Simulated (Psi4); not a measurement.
**GaSiH4OF (SMILES [F][GaH][O][SiH3]): BLYP/6-31G(d) (spherical functions)**

Aim: the energy change on altering one bond length of GaSiH4OF at BLYP/6-31G* (spherical functions), from 2 runs. The job is set up through a QCSchema input.

The calculation is run with Psi4 1.11.

6 further runs of the same task are left out: 6 that didn't finish.

## Step 1: The molecule

GaSiH4OF: 8 atoms, total charge 0, spin state singlet. As SMILES, `[F][GaH][O][SiH3]`. Geometry: relaxed at PBE0-D4/def2-TZVP. This is one conformer, not always the lowest.

Bond lengths: F1–Ga2 1.751 Å, Ga2–O3 1.763 Å, O3–Si4 1.639 Å, Ga2–H5 1.537 Å, Si4–H6 1.485 Å, Si4–H7 1.487 Å, Si4–H8 1.487 Å. Angles: F1–Ga2–O3 113.0°, Ga2–O3–Si4 138.2°, F1–Ga2–H5 121.9°, O3–Ga2–H5 125.1°, O3–Si4–H6 108.0°, O3–Si4–H7 111.0°, O3–Si4–H8 111.0°, H6–Si4–H7 109.1°, H6–Si4–H8 109.1°, H7–Si4–H8 108.7°.

## Step 2: A single-point energy at BLYP/6-31G(d) (spherical functions)

Contents of fgah4osi.json:

```json
{
  "schema_name": "qcschema_input",
  "schema_version": 1,
  "molecule": {
    "schema_name": "qcschema_molecule",
    "schema_version": 2,
    "symbols": ["F", "Ga", "O", "Si", "H", "H", "H", "H"],
    "geometry": [1.61968426, 2.78167686, 3.48881237, 2.50180842, 2.30584382, 0.33542639, 0.60886976, 0.04686521, -1.21698362, -1.80053105, -1.78730297, -0.56521708, 4.7112762, 3.74959458, -0.87513217, -2.43302239, -3.2450377, -2.87843083, -1.16898458, -3.5797082, 1.50592275, -4.03891165, -0.27174262, 0.2056022],
    "molecular_charge": 0,
    "molecular_multiplicity": 1,
    "fix_symmetry": "c1"
  },
  "driver": "energy",
  "model": {
    "method": "blyp",
    "basis": "6-31G*"
  },
  "keywords": {
    "puream": true,
    "e_convergence": 1e-09,
    "d_convergence": 1e-08,
    "scf_type": "pk",
    "dft_radial_points": 99,
    "dft_spherical_points": 590,
    "scf_properties": ["QUADRUPOLE", "MULLIKEN_CHARGES", "WIBERG_LOWDIN_INDICES"]
  }
}
```

On the command line:

```console
$ psi4 --qcschema fgah4osi.json -n 1 --memory 2200MB
```

stdout:

```text
[...]
  Running in c1 symmetry.
[...]
  Nuclear repulsion =  350.543607697449147
[...]
  Multiplicity = 1
[...]
  Nalpha       = 33
  Nbeta        = 33
[...]
    Number of basis functions: 86
[...]
   @RKS iter   1: -2389.56038310839858   -1.39121e+00   3.60212e-02 ADIIS/DIIS
[...]
   @RKS iter  14: -2391.63663987275231   -4.54747e-13   3.42067e-09 DIIS
[...]
    Orbital Energies [Eh]
    ---------------------
    Doubly Occupied:
       1A   -371.081656     2A    -65.488904     3A    -45.407687
       4A    -40.267066     5A    -40.262125     6A    -40.261824
       7A    -24.261189     8A    -18.794335     9A     -5.317999
      10A     -5.069194    11A     -3.653352    12A     -3.643240
      13A     -3.642374    14A     -3.489423    15A     -3.486814
      16A     -3.486795    17A     -1.019581    18A     -0.889373
      19A     -0.768614    20A     -0.767268    21A     -0.766295
      22A     -0.761683    23A     -0.751903    24A     -0.489974
      25A     -0.422909    26A     -0.362382    27A     -0.349255
      28A     -0.334485    29A     -0.318089    30A     -0.314368
      31A     -0.298744    32A     -0.262263    33A     -0.261264
[...]
  @RKS Final Energy: -2391.63663987275231
   => Energetics <=
    Nuclear Repulsion Energy =            350.5436076974491471
    One-Electron Energy =               -4028.3134067403893823
    Two-Electron Energy =                1402.7369575153702499
    DFT Exchange-Correlation Energy =    -116.6037983451826534
    Empirical Dispersion Energy =           0.0000000000000000
    VV10 Nonlocal Energy =                  0.0000000000000000
    Total Energy =                      -2391.6366398727523119
[...]
 Multipole Moments:
 ------------------------------------------------------------------------------------
     Multipole            Electronic (a.u.)      Nuclear  (a.u.)        Total (a.u.)
 ------------------------------------------------------------------------------------
 L = 1.  Multiply by 2.5417464519 to convert [e a0] to [Debye]
 Dipole X            :          8.9971705           -8.6385001            0.3586704
 Dipole Y            :          8.9112804           -8.7550531            0.1562273
 Dipole Z            :          2.7774184           -3.1736654           -0.3962470
 Magnitude           :                                                    0.5568331
 L = 2.  Multiply by 1.3450342976 to convert [e a0^2] to [Debye ang]
 Quadrupole XX       :       -270.1810747          241.0603138          -29.1207610
 Quadrupole XY       :       -225.0552311          225.1527235            0.0974924
[...]
  Mulliken Charges: (a.u.)
   Center  Symbol    Alpha    Beta     Spin     Total
       1     F     4.68585  4.68585  0.00000 -0.37170
       2    GA    15.23479 15.23479  0.00000  0.53041
       3     O     4.28177  4.28177  0.00000 -0.56354
       4    SI     6.73694  6.73694  0.00000  0.52612
       5     H     0.44222  0.44222  0.00000  0.11556
       6     H     0.53595  0.53595  0.00000 -0.07190
       7     H     0.54123  0.54123  0.00000 -0.08245
       8     H     0.54125  0.54125  0.00000 -0.08250
   Total alpha = 33.00000, Total beta = 33.00000, Total charge = -0.00000
[...]
```

The result, in JSON:

```text
{
 "driver": "energy",
 "model": {
  "method": "blyp",
  "basis": "6-31G*"
 },
 "success": true,
 "return_result": -2391.6366398727523,
 "properties": {
  "calcinfo_nbasis": 86,
  "calcinfo_nmo": 86,
  "calcinfo_nalpha": 33,
  "calcinfo_nbeta": 33,
  "calcinfo_natom": 8,
  "nuclear_repulsion_energy": 350.54360769744915,
  "return_energy": -2391.6366398727523,
  "scf_one_electron_energy": -4028.3134067403894,
  "scf_two_electron_energy": 1402.7369575153702,
  "scf_xc_energy": -116.60379834518265,
  "scf_dipole_moment": [0.35867039553942703, 0.1562273195067192, -0.39624702362831066],
  "scf_total_energy": -2391.6366398727523,
  "scf_iterations": 14
 }
}
```

Run time: 11 s. Hardware: 1 thread of Intel Xeon 6975P-C (Granite Rapids), shared host; peak memory 1.1 GiB.

## Step 3: The distorted shape

Contents of input.json:

```json
{
  "schema_name": "qcschema_input",
  "schema_version": 1,
  "molecule": {
    "schema_name": "qcschema_molecule",
    "schema_version": 2,
    "symbols": ["F", "Ga", "O", "Si", "H", "H", "H", "H"],
    "geometry": [1.9811473, 3.05684177, 3.39103227, 2.86327145, 2.58100873, 0.23764629, 0.97033279, 0.32203012, -1.31476372, -1.80053105, -1.78730297, -0.56521708, 5.07273923, 4.02475949, -0.97291227, -2.43302239, -3.2450377, -2.87843083, -1.16898458, -3.5797082, 1.50592275, -4.03891165, -0.27174262, 0.2056022],
    "molecular_charge": 0,
    "molecular_multiplicity": 1,
    "fix_symmetry": "c1",
    "fix_com": true,
    "fix_orientation": true
  },
  "driver": "energy",
  "model": {
    "method": "blyp",
    "basis": "6-31G*"
  },
  "keywords": {
    "puream": true,
    "e_convergence": 1e-09,
    "d_convergence": 1e-08,
    "scf_type": "pk",
    "dft_radial_points": 99,
    "dft_spherical_points": 590,
    "scf_properties": ["DIPOLE", "LOWDIN_CHARGES", "MULLIKEN_CHARGES"]
  }
}
```

On the command line:

```console
$ psi4 --qcschema input.json -n 1 --memory 2200MB
```

stdout, cut to the lines that bear on the results:

```text
[...]
  Running in c1 symmetry.
[...]
  Nuclear repulsion =  338.897794324210338
[...]
  Multiplicity = 1
[...]
  Nalpha       = 33
  Nbeta        = 33
[...]
    Number of basis functions: 86
[...]
   @RKS iter   1: -2389.54994739434642   -1.55344e+00   3.59533e-02 DIIS/ADIIS
[...]
   @RKS iter  15: -2391.62185686678094    5.00222e-12   1.02560e-09 DIIS
[...]
  @RKS Final Energy: -2391.62185686678094
   => Energetics <=
    Nuclear Repulsion Energy =            338.8977943242103379
    One-Electron Energy =               -4005.5403540799488837
    Two-Electron Energy =                1391.5381213769160240
    DFT Exchange-Correlation Energy =    -116.5174184879582810
    Empirical Dispersion Energy =           0.0000000000000000
    VV10 Nonlocal Energy =                  0.0000000000000000
    Total Energy =                      -2391.6218568667809450
[...]
 Multipole Moments:
 ------------------------------------------------------------------------------------
     Multipole            Electronic (a.u.)      Nuclear  (a.u.)        Total (a.u.)
 ------------------------------------------------------------------------------------
 L = 1.  Multiply by 2.5417464519 to convert [e a0] to [Debye]
 Dipole X            :        -86.6294596           86.5787889           -0.0506707
 Dipole Y            :        -82.1991835           82.0051169           -0.1940666
 Dipole Z            :        -17.6985793           17.3153584           -0.3832209
 Magnitude           :                                                    0.4325363
[...]
  Mulliken Charges: (a.u.)
   Center  Symbol    Alpha    Beta     Spin     Total
       1     F     4.68995  4.68995  0.00000 -0.37990
       2    GA    15.24024 15.24024  0.00000  0.51951
       3     O     4.30912  4.30912  0.00000 -0.61824
       4    SI     6.72934  6.72934  0.00000  0.54132
       5     H     0.44555  0.44555  0.00000  0.10889
       6     H     0.52604  0.52604  0.00000 -0.05208
       7     H     0.52987  0.52987  0.00000 -0.05974
       8     H     0.52989  0.52989  0.00000 -0.05977
   Total alpha = 33.00000, Total beta = 33.00000, Total charge = -0.00000
[...]
```

The result, in JSON:

```text
{
 "driver": "energy",
 "model": {
  "method": "blyp",
  "basis": "6-31G*"
 },
 "success": true,
 "return_result": -2391.621856866781,
 "properties": {
  "calcinfo_nbasis": 86,
  "calcinfo_nmo": 86,
  "calcinfo_nalpha": 33,
  "calcinfo_nbeta": 33,
  "calcinfo_natom": 8,
  "nuclear_repulsion_energy": 338.89779432421034,
  "return_energy": -2391.621856866781,
  "scf_one_electron_energy": -4005.540354079949,
  "scf_two_electron_energy": 1391.538121376916,
  "scf_xc_energy": -116.51741848795828,
  "scf_dipole_moment": [-0.05067069449981432, -0.19406661996892183, -0.3832209142342933],
  "scf_total_energy": -2391.621856866781,
  "scf_iterations": 15
 }
}
```

Run time: 11 s. Hardware: 1 thread of Intel Xeon 6975P-C (Granite Rapids), shared host; peak memory 1.1 GiB.

## Step 4: Summary of results

At BLYP/6-31G* (spherical functions):

| quantity | value |
| --- | --- |
| first shape: total energy | -2391.63664 Eh |
| first shape: dipole moment | 1.42 D |
| first shape: HOMO energy | -7.11 eV |
| first shape: LUMO energy | -1.79 eV |
| first shape: HOMO–LUMO gap | 5.32 eV |
| distorted shape: total energy | -2391.62186 Eh |
| distorted shape: dipole moment | 1.10 D |
| distorted shape: HOMO energy | -6.87 eV |
| distorted shape: LUMO energy | -1.58 eV |
| distorted shape: HOMO–LUMO gap | 5.29 eV |
| energy change with the O3–Si4 bond stretched from 1.639 to 1.885 Å | 0.402 eV |

In words: With the O3–Si4 bond stretched from 1.639 to 1.885 Å the energy rises by 0.40 eV (9.3 kcal/mol). The first shape isn't relaxed at this level, so the change isn't measured from a minimum.
